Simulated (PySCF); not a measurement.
# 2-hydroxybenzonitrile: runs on many settings, sound and unsound

Aim: see how 2-hydroxybenzonitrile (`N#Cc1ccccc1O`) answers to the choice of functional, basis, grid and SCF options, and what happens with inputs that are wrong on purpose.

Computed with PySCF 2.14.0, with density-fitted response routines of our own, on a single molecule, in the gas phase or a continuum. Atoms count from 0, in the outputs and in this text.

### 1 Starting geometry

14 atoms, charge 0, multiplicity 1; geometry from: GFN2-xTB.

Bonds of the start (Å): N0–C1 1.15, C1–C2 1.41, C2–C3 1.40, C3–C4 1.38, C4–C5 1.39, C5–C6 1.38, C6–C7 1.39, C7–O8 1.35, C7–C2 1.41, C3–H9 1.08, C4–H10 1.08, C5–H11 1.08, C6–H12 1.08, O8–H13 0.97.

### 2 Shielding tensors: r2SCAN/6-31G*

Job settings and geometry (Å):

```
{"job": {"kind": "nmr", "xc": "r2SCAN", "basis": "6-31G*", "pop": true, "gauge": [2, 0, 0], "scf": {"level_shift": 0.9, "max_cycle": 60}}, "charge": 0, "multiplicity": 1}
N      3.342052    -0.516363    -0.771474
C      2.216221    -0.442570    -0.558809
C      0.844927    -0.285501    -0.268408
C     -0.073003    -1.287652    -0.589516
C     -1.409182    -1.116449    -0.298208
C     -1.838670     0.054120     0.314822
C     -0.941557     1.052492     0.637394
C      0.412154     0.898823     0.351602
O      1.260554     1.896253     0.681991
H      0.281605    -2.189846    -1.065498
H     -2.117846    -1.890788    -0.546467
H     -2.885080     0.187815     0.543369
H     -1.261997     1.965499     1.113090
H      2.169141     1.673696     0.433946
```

With the program's defaults for keys left out, this is: common gauge origin r2SCAN/6-31G* NMR shielding, non-relativistic, gas phase.

Started as:

```
$ OMP_NUM_THREADS=1 python probes_run.py task.json out
```

This one command runs all jobs of the session in turn.

Standard output, cut to the lines that bear on the results:

```text
final grid: 127520 points
cycle   1  E = -399.1822381258  dE =  1.676e+00  |g| = 1.061e+00  |ddm| = 4.057e+00
cycle   2  E = -399.4256917490  dE = -2.435e-01  |g| = 4.963e-01  |ddm| = 1.235e+00
cycle   3  E = -399.4682823159  dE = -4.259e-02  |g| = 2.166e-01  |ddm| = 4.603e-01
cycle   4  E = -399.4774851877  dE = -9.203e-03  |g| = 9.752e-02  |ddm| = 2.067e-01
cycle   5  E = -399.4795934506  dE = -2.108e-03  |g| = 4.094e-02  |ddm| = 1.119e-01
cycle   6  E = -399.4800532976  dE = -4.598e-04  |g| = 1.966e-02  |ddm| = 6.205e-02
cycle   7  E = -399.4801766695  dE = -1.234e-04  |g| = 1.138e-02  |ddm| = 3.339e-02
cycle   8  E = -399.4802222704  dE = -4.560e-05  |g| = 6.740e-03  |ddm| = 1.874e-02
cycle   9  E = -399.4802396654  dE = -1.739e-05  |g| = 4.191e-03  |ddm| = 1.084e-02
cycle  10  E = -399.4802473623  dE = -7.697e-06  |g| = 2.505e-03  |ddm| = 6.764e-03
[... 9 cycles left out ...]
cycle  20  E = -399.4802540086  dE = -1.654e-08  |g| = 1.775e-04  |ddm| = 1.553e-04
cycle  21  E = -399.4802540187  dE = -1.013e-08  |g| = 1.436e-04  |ddm| = 1.151e-04
cycle  22  E = -399.4802540249  dE = -6.165e-09  |g| = 1.162e-04  |ddm| = 8.730e-05
cycle  23  E = -399.4802540288  dE = -3.895e-09  |g| = 9.546e-05  |ddm| = 6.650e-05
cycle  24  E = -399.4802540313  dE = -2.542e-09  |g| = 7.824e-05  |ddm| = 5.161e-05
cycle  25  E = -399.4802540330  dE = -1.644e-09  |g| = 6.332e-05  |ddm| = 4.032e-05
cycle  26  E = -399.4802540341  dE = -1.068e-09  |g| = 5.166e-05  |ddm| = 3.187e-05
cycle  27  E = -399.4802540347  dE = -6.846e-10  |g| = 4.218e-05  |ddm| = 2.499e-05
cycle  28  E = -399.4802540352  dE = -4.685e-10  |g| = 3.407e-05  |ddm| = 2.036e-05
cycle  29  E = -399.4802540355  dE = -2.894e-10  |g| = 2.814e-05  |ddm| = 1.595e-05
level shift removed, Fock matrix diagonalised once more
converged SCF energy = -399.4802540355

GIAO shielding tensors (ppm)
atom      isotropic    diamagn.    paramagn.     s11        s22        s33       span
  0 N       22.728     387.039    -364.312   -120.778    -66.039    255.000    375.779
  1 C      175.298     477.611    -302.313    105.337    115.172    305.386    200.049
  2 C      211.073     531.519    -320.446    123.614    219.168    290.437    166.823
  3 C      142.412     420.347    -277.935     45.411    130.247    251.578    206.167
  4 C      113.389     295.048    -181.659     37.848     94.653    207.666    169.819
  5 C       91.441     261.661    -170.220     25.553     60.498    188.272    162.719
  6 C      135.345     344.084    -208.739     59.639    126.957    219.438    159.799
  7 C      143.822     504.779    -360.957     54.619    128.751    248.096    193.477
  8 O      251.779     491.899    -240.120    178.184    273.162    303.990    125.805
  9 H       28.891      50.412     -21.521    -50.323     25.696    111.300    161.623
 10 H      -61.346    -156.946      95.600   -159.348    -88.749     64.060    223.408
 11 H      -87.608    -215.869     128.261   -190.560   -121.562     49.297    239.857
 12 H      -25.811     -79.577      53.766   -119.852    -45.048     87.467    207.319
 13 H       98.711     214.398    -115.687     40.446    113.273    142.413    101.967
```

Wall time 52 s (1 thread of Arm Neoverse V2, shared host); peak memory 0.49 GiB.

The run ended normally, but its values are not to be used for the molecule: a common gauge origin replaces GIAOs, so the shieldings depend on where the origin lies.

### 3 Excited states and response: WP04/def2-SVPD

Settings changed since step 2:

```diff
@@ -1,2 +1,2 @@
-{"job": {"kind": "nmr", "xc": "r2SCAN", "basis": "6-31G*", "pop": true, "gauge": [2, 0, 0], "scf": {"level_shift": 0.9, "max_cycle": 60}}, "charge": 0, "multiplicity": 1}
+{"job": {"kind": "uv", "xc": "WP04", "basis": "def2-SVPD", "nstates": 12, "ntriplets": 0, "tda": false, "scf": {"max_cycle": 99}}, "charge": 2, "multiplicity": 1}
 N      3.342052    -0.516363    -0.771474
```

Level: TDDFT WP04/def2-SVPD, vertical, gas phase, core orbitals frozen in the response.

Standard output:

```text
final grid: 127520 points
cycle   1  E = -407.2937410923  dE =  2.624e+00  |g| = 1.002e+00  |ddm| = 2.269e+01
cycle   2  E = -403.7995308632  dE =  3.494e+00  |g| = 3.196e+00  |ddm| = 8.625e+00
cycle   3  E = -407.2398115664  dE = -3.440e+00  |g| = 1.052e+00  |ddm| = 7.371e+00
cycle   4  E = -407.5228582408  dE = -2.830e-01  |g| = 1.946e-01  |ddm| = 1.707e+00
cycle   5  E = -407.4850462643  dE =  3.781e-02  |g| = 3.780e-01  |ddm| = 1.344e+00
cycle   6  E = -407.5300862551  dE = -4.504e-02  |g| = 1.391e-01  |ddm| = 9.468e-01
cycle   7  E = -407.5355117416  dE = -5.425e-03  |g| = 6.954e-02  |ddm| = 4.247e-01
cycle   8  E = -407.5367467355  dE = -1.235e-03  |g| = 2.986e-02  |ddm| = 1.506e-01
cycle   9  E = -407.5368594049  dE = -1.127e-04  |g| = 2.312e-02  |ddm| = 7.840e-02
cycle  10  E = -407.5370076748  dE = -1.483e-04  |g| = 9.092e-03  |ddm| = 4.370e-02
cycle  11  E = -407.5370295922  dE = -2.192e-05  |g| = 3.758e-03  |ddm| = 1.845e-02
cycle  12  E = -407.5370326939  dE = -3.102e-06  |g| = 1.684e-03  |ddm| = 9.434e-03
cycle  13  E = -407.5370333728  dE = -6.789e-07  |g| = 8.211e-04  |ddm| = 3.099e-03
cycle  14  E = -407.5370335639  dE = -1.911e-07  |g| = 2.659e-04  |ddm| = 3.064e-03
cycle  15  E = -407.5370335794  dE = -1.547e-08  |g| = 9.941e-05  |ddm| = 1.048e-03
cycle  16  E = -407.5370335822  dE = -2.804e-09  |g| = 9.393e-06  |ddm| = 3.372e-04
cycle  17  E = -407.5370335822  dE = -2.217e-11  |g| = 4.561e-06  |ddm| = 3.383e-05
converged SCF energy = -407.5370335822

Static polarisability (au): isotropic 88.312, principal 36.980 85.852 142.104

Singlet excitations
state   eV       nm        f      main configurations
  1   0.1393   8900.5   0.00016   H->L 0.99
  2   1.5616    794.0   0.00001   H-1->L 0.89, H-2->L 0.11
  3   1.7868    693.9   0.00041   H-2->L 0.89, H-1->L 0.11
  4   2.8395    436.6   0.09383   H-3->L 0.92
  5   2.8674    432.4   0.00001   H-4->L 1.00
  6   3.4578    358.6   0.00001   H-6->L 1.00
  7   4.0368    307.1   0.07472   H-5->L 0.87, H->L+1 0.09
  8   4.3497    285.0   0.00079   H-7->L 1.00
  9   4.7218    262.6   0.00000   H-8->L 1.00
 10   5.7750    214.7   0.00023   H-10->L 0.99
 11   5.8087    213.4   0.50143   H->L+1 0.73
 12   6.0719    204.2   0.09427   H-9->L 0.73, H->L+2 0.17
```


It converged, yet the result is unsound: the charge was changed to 2, at the geometry of the original.

### 4 NMR shieldings: PBE0/pcSseg-1

Settings changed since step 3:

```diff
@@ -1,2 +1,2 @@
-{"job": {"kind": "uv", "xc": "WP04", "basis": "def2-SVPD", "nstates": 12, "ntriplets": 0, "tda": false, "scf": {"max_cycle": 99}}, "charge": 2, "multiplicity": 1}
+{"job": {"kind": "nmr", "xc": "PBE0", "basis": "pcSseg-1", "pop": false, "scf": {"max_cycle": 55}}, "charge": 0, "multiplicity": 5}
 N      3.342052    -0.516363    -0.771474
```

Level: PBE0/pcSseg-1.

Standard output:

```text
NotImplementedError: this response code serves closed shells only; the SCF ended at -398.92063583 Eh with <S^2> = 6.0199
```


Diagnosis: The input makes an open shell, and this response code serves closed shells alone. Cure: restore the closed-shell charge and spin, or use an unrestricted response code.

### 5 NMR shieldings: B97-2/6-31G

Settings changed since step 4:

```diff
@@ -1,2 +1,2 @@
-{"job": {"kind": "nmr", "xc": "PBE0", "basis": "pcSseg-1", "pop": false, "scf": {"max_cycle": 55}}, "charge": 0, "multiplicity": 5}
+{"job": {"kind": "nmr", "xc": "B97-2", "basis": "6-31G", "pop": true, "scf": {"diis": false, "max_cycle": 54}}, "charge": 0, "multiplicity": 1}
 N      3.342052    -0.516363    -0.771474
```

Method: GIAO B97-2/6-31G NMR shielding, non-relativistic, gas phase.

Standard output:

```text
final grid: 127520 points
cycle   1  E = -399.3495894604  dE =  1.847e+00  |g| = 6.970e-01  |ddm| = 4.312e+00
cycle   2  E = -399.0790982625  dE =  2.705e-01  |g| = 1.325e+00  |ddm| = 2.434e+00
cycle   3  E = -398.0176368227  dE =  1.061e+00  |g| = 2.453e+00  |ddm| = 3.748e+00
cycle   4  E = -389.3747641870  dE =  8.643e+00  |g| = 5.634e+00  |ddm| = 2.341e+01
cycle   5  E = -363.0020180182  dE =  2.637e+01  |g| = 6.367e+00  |ddm| = 3.830e+01
cycle   6  E = -324.5974902635  dE =  3.840e+01  |g| = 9.443e+00  |ddm| = 1.188e+02
cycle   7  E = -328.9199267446  dE = -4.322e+00  |g| = 8.144e+00  |ddm| = 1.372e+02
cycle   8  E = -300.3964905966  dE =  2.852e+01  |g| = 8.132e+00  |ddm| = 1.415e+02
cycle   9  E = -319.9160629177  dE = -1.952e+01  |g| = 8.137e+00  |ddm| = 1.409e+02
cycle  10  E = -283.1250586553  dE =  3.679e+01  |g| = 8.565e+00  |ddm| = 9.632e+01
[... 34 cycles left out ...]
cycle  45  E = -282.5702679188  dE =  1.360e+00  |g| = 7.963e+00  |ddm| = 6.331e+01
cycle  46  E = -283.9301665910  dE = -1.360e+00  |g| = 7.080e+00  |ddm| = 6.331e+01
cycle  47  E = -282.5702454404  dE =  1.360e+00  |g| = 7.963e+00  |ddm| = 6.331e+01
cycle  48  E = -283.9301200294  dE = -1.360e+00  |g| = 7.080e+00  |ddm| = 6.331e+01
cycle  49  E = -282.5702410756  dE =  1.360e+00  |g| = 7.963e+00  |ddm| = 6.331e+01
cycle  50  E = -283.9301109677  dE = -1.360e+00  |g| = 7.080e+00  |ddm| = 6.331e+01
cycle  51  E = -282.5702402265  dE =  1.360e+00  |g| = 7.963e+00  |ddm| = 6.331e+01
cycle  52  E = -283.9301092040  dE = -1.360e+00  |g| = 7.080e+00  |ddm| = 6.331e+01
cycle  53  E = -282.5702400613  dE =  1.360e+00  |g| = 7.963e+00  |ddm| = 6.331e+01
cycle  54  E = -283.9301088608  dE = -1.360e+00  |g| = 7.080e+00  |ddm| = 6.331e+01
SCF not converged, last energy = -283.9301088608
```

Wall time 19 s (1 thread of Arm Neoverse V2, shared host); peak memory 0.59 GiB.

Why it failed: The SCF swings between two densities 1.36 Eh apart: plain iteration without DIIS overshoots. Cure: turn DIIS on. Numbers printed on the way are no properties of the molecule.

### 6 NMR shieldings: mPW1PW91/pcSseg-1 in acetone

Settings changed since step 5:

```diff
@@ -1,2 +1,2 @@
-{"job": {"kind": "nmr", "xc": "B97-2", "basis": "6-31G", "pop": true, "scf": {"diis": false, "max_cycle": 54}}, "charge": 0, "multiplicity": 1}
+{"job": {"kind": "nmr", "xc": "mPW1PW91", "basis": "pcSseg-1", "solvent": "acetone", "pop": true, "scf": {"guess": "sap"}}, "charge": 0, "multiplicity": 1}
 N      3.342052    -0.516363    -0.771474
```

With the program's defaults for keys left out, this is: GIAO mPW1PW91/pcSseg-1 NMR shielding, non-relativistic, IEF-PCM acetone.

Standard output:

```text
final grid: 127520 points
cycle   1  E = -361.4652780765  dE =  3.193e+01  |g| = 1.012e+01  |ddm| = 8.015e+01
cycle   2  E = -324.4952117195  dE =  3.697e+01  |g| = 1.329e+01  |ddm| = 8.053e+01
cycle   3  E = -389.0318304330  dE = -6.454e+01  |g| = 5.582e+00  |ddm| = 1.333e+01
cycle   4  E = -387.4143067557  dE =  1.618e+00  |g| = 5.738e+00  |ddm| = 1.235e+01
cycle   5  E = -398.5840531766  dE = -1.117e+01  |g| = 2.038e+00  |ddm| = 8.409e+00
cycle   6  E = -398.9240365230  dE = -3.400e-01  |g| = 1.733e+00  |ddm| = 2.990e+00
cycle   7  E = -399.5428047674  dE = -6.188e-01  |g| = 4.169e-01  |ddm| = 1.645e+00
cycle   8  E = -399.5765603810  dE = -3.376e-02  |g| = 1.485e-01  |ddm| = 4.127e-01
cycle   9  E = -399.5812185586  dE = -4.658e-03  |g| = 4.492e-02  |ddm| = 1.231e-01
cycle  10  E = -399.5815532578  dE = -3.347e-04  |g| = 1.972e-02  |ddm| = 3.750e-02
cycle  11  E = -399.5816368736  dE = -8.362e-05  |g| = 8.046e-03  |ddm| = 2.154e-02
cycle  12  E = -399.5816501475  dE = -1.327e-05  |g| = 3.503e-03  |ddm| = 9.274e-03
cycle  13  E = -399.5816531343  dE = -2.987e-06  |g| = 7.067e-04  |ddm| = 3.079e-03
cycle  14  E = -399.5816532367  dE = -1.024e-07  |g| = 1.896e-04  |ddm| = 7.794e-04
cycle  15  E = -399.5816532443  dE = -7.645e-09  |g| = 7.995e-05  |ddm| = 1.880e-04
cycle  16  E = -399.5816532457  dE = -1.383e-09  |g| = 2.990e-05  |ddm| = 8.479e-05
cycle  17  E = -399.5816532459  dE = -2.184e-10  |g| = 1.048e-05  |ddm| = 3.908e-05
converged SCF energy = -399.5816532459

GIAO shielding tensors (ppm)
atom      isotropic    diamagn.    paramagn.     s11        s22        s33       span
  0 N      -40.592     343.284    -383.877   -207.611   -138.653    224.487    432.098
  1 C       61.696     259.177    -197.481    -55.598    -48.936    289.621    345.218
  2 C       87.188     262.834    -175.647     12.987     91.577    156.999    144.012
  3 C       44.874     247.345    -202.471    -61.640     23.990    172.273    233.913
  4 C       59.629     253.043    -193.414    -44.407     41.046    182.247    226.654
  5 C       42.864     252.580    -209.717    -67.670     19.636    176.625    244.295
  6 C       64.824     252.677    -187.854    -21.623     45.710    170.384    192.007
  7 C       17.754     247.742    -229.988    -75.114      2.660    125.716    200.829
  8 O      203.480     387.720    -184.240    136.993    222.450    250.997    114.003
  9 H       23.688      29.919      -6.232     20.185     23.260     27.618      7.434
 10 H       24.267      29.663      -5.397     20.960     25.168     26.672      5.711
 11 H       23.621      29.407      -5.786     20.524     24.021     26.316      5.792
 12 H       24.214      29.659      -5.445     20.432     24.554     27.655      7.223
 13 H       25.305      31.717      -6.412     16.405     25.733     33.779     17.374
```

Wall time 30 s (1 thread of Arm Neoverse V2, shared host); peak memory 0.97 GiB.

The references, computed at this level on geometries of the same kind, shield at (ppm): 1H TMS 31.74, 13C TMS 187.0. Their shielding less the atom's gives the shift. The references are single molecules in the same continuum.

```tsv
atoms	environment	σ (ppm)	δ (ppm)
C7	aromatic carbon bearing oxygen	17.8	169.2
C5	aromatic CH	42.9	144.1
C3	aromatic CH	44.9	142.1
C4	aromatic CH	59.6	127.3
C1	nitrile carbon	61.7	125.3
C6	aromatic CH	64.8	122.1
C2	substituted aromatic carbon	87.2	99.8
H11	hydrogen on an aromatic CH	23.62	8.12
H9	hydrogen on an aromatic CH	23.69	8.05
H12	hydrogen on an aromatic CH	24.21	7.53
H10	hydrogen on an aromatic CH	24.27	7.47
H13	hydrogen on a phenol-type oxygen	25.31	6.44
N0	nitrile nitrogen	-40.6	–
O8	phenol-type oxygen	203.5	–
```

The run also stored atomic charges by several schemes (e):

```tsv
atoms	Mulliken	IAO	Hirshfeld	ESP fit
N0	-0.31	-0.30	-0.27	-0.56
C1	0.17	0.16	0.09	0.49
C2	-0.34	-0.13	-0.02	-0.33
C3	0.05	-0.12	-0.03	-0.05
C4	-0.09	-0.18	-0.05	-0.25
C5	-0.04	-0.12	-0.02	-0.04
C6	-0.09	-0.19	-0.06	-0.34
C7	0.29	0.24	0.09	0.47
O8	-0.38	-0.47	-0.18	-0.59
```

Mayer bond orders: N0–C1 3.00, C1–C2 1.07, C2–C3 1.34, C3–C4 1.48, C4–C5 1.39, C5–C6 1.46, C6–C7 1.39, C7–O8 1.15, C7–C2 1.24.

Ring of atoms C2, C3, C4, C5, C6, C7: NICS(0) -9.0, NICS(1) -10.6, NICS(1)zz -25.0 ppm.

### 7 Results

| quantity | value |
| --- | --- |
| 13C shifts against TMS (mPW1PW91/pcSseg-1, acetone) | 169.2, 144.1, 142.1, 127.3, 125.3, 122.1, 99.8 ppm |
| 1H shifts against TMS (mPW1PW91/pcSseg-1, acetone) | 8.12, 8.05, 7.53, 7.47, 6.44 ppm |
| shieldings of N, O (mPW1PW91/pcSseg-1, acetone) | N0 -40.6, O8 203.5 ppm |
| property runs in this session | 5, of which 2 failed and 2 gave unsound results |

**Reading.** At mPW1PW91/pcSseg-1: The largest span, 432 ppm, is at N0, where the paramagnetic term is -384 ppm. NICS(1)zz of -25 ppm above the planar ring from C2 marks a diatropic (aromatic) ring current.
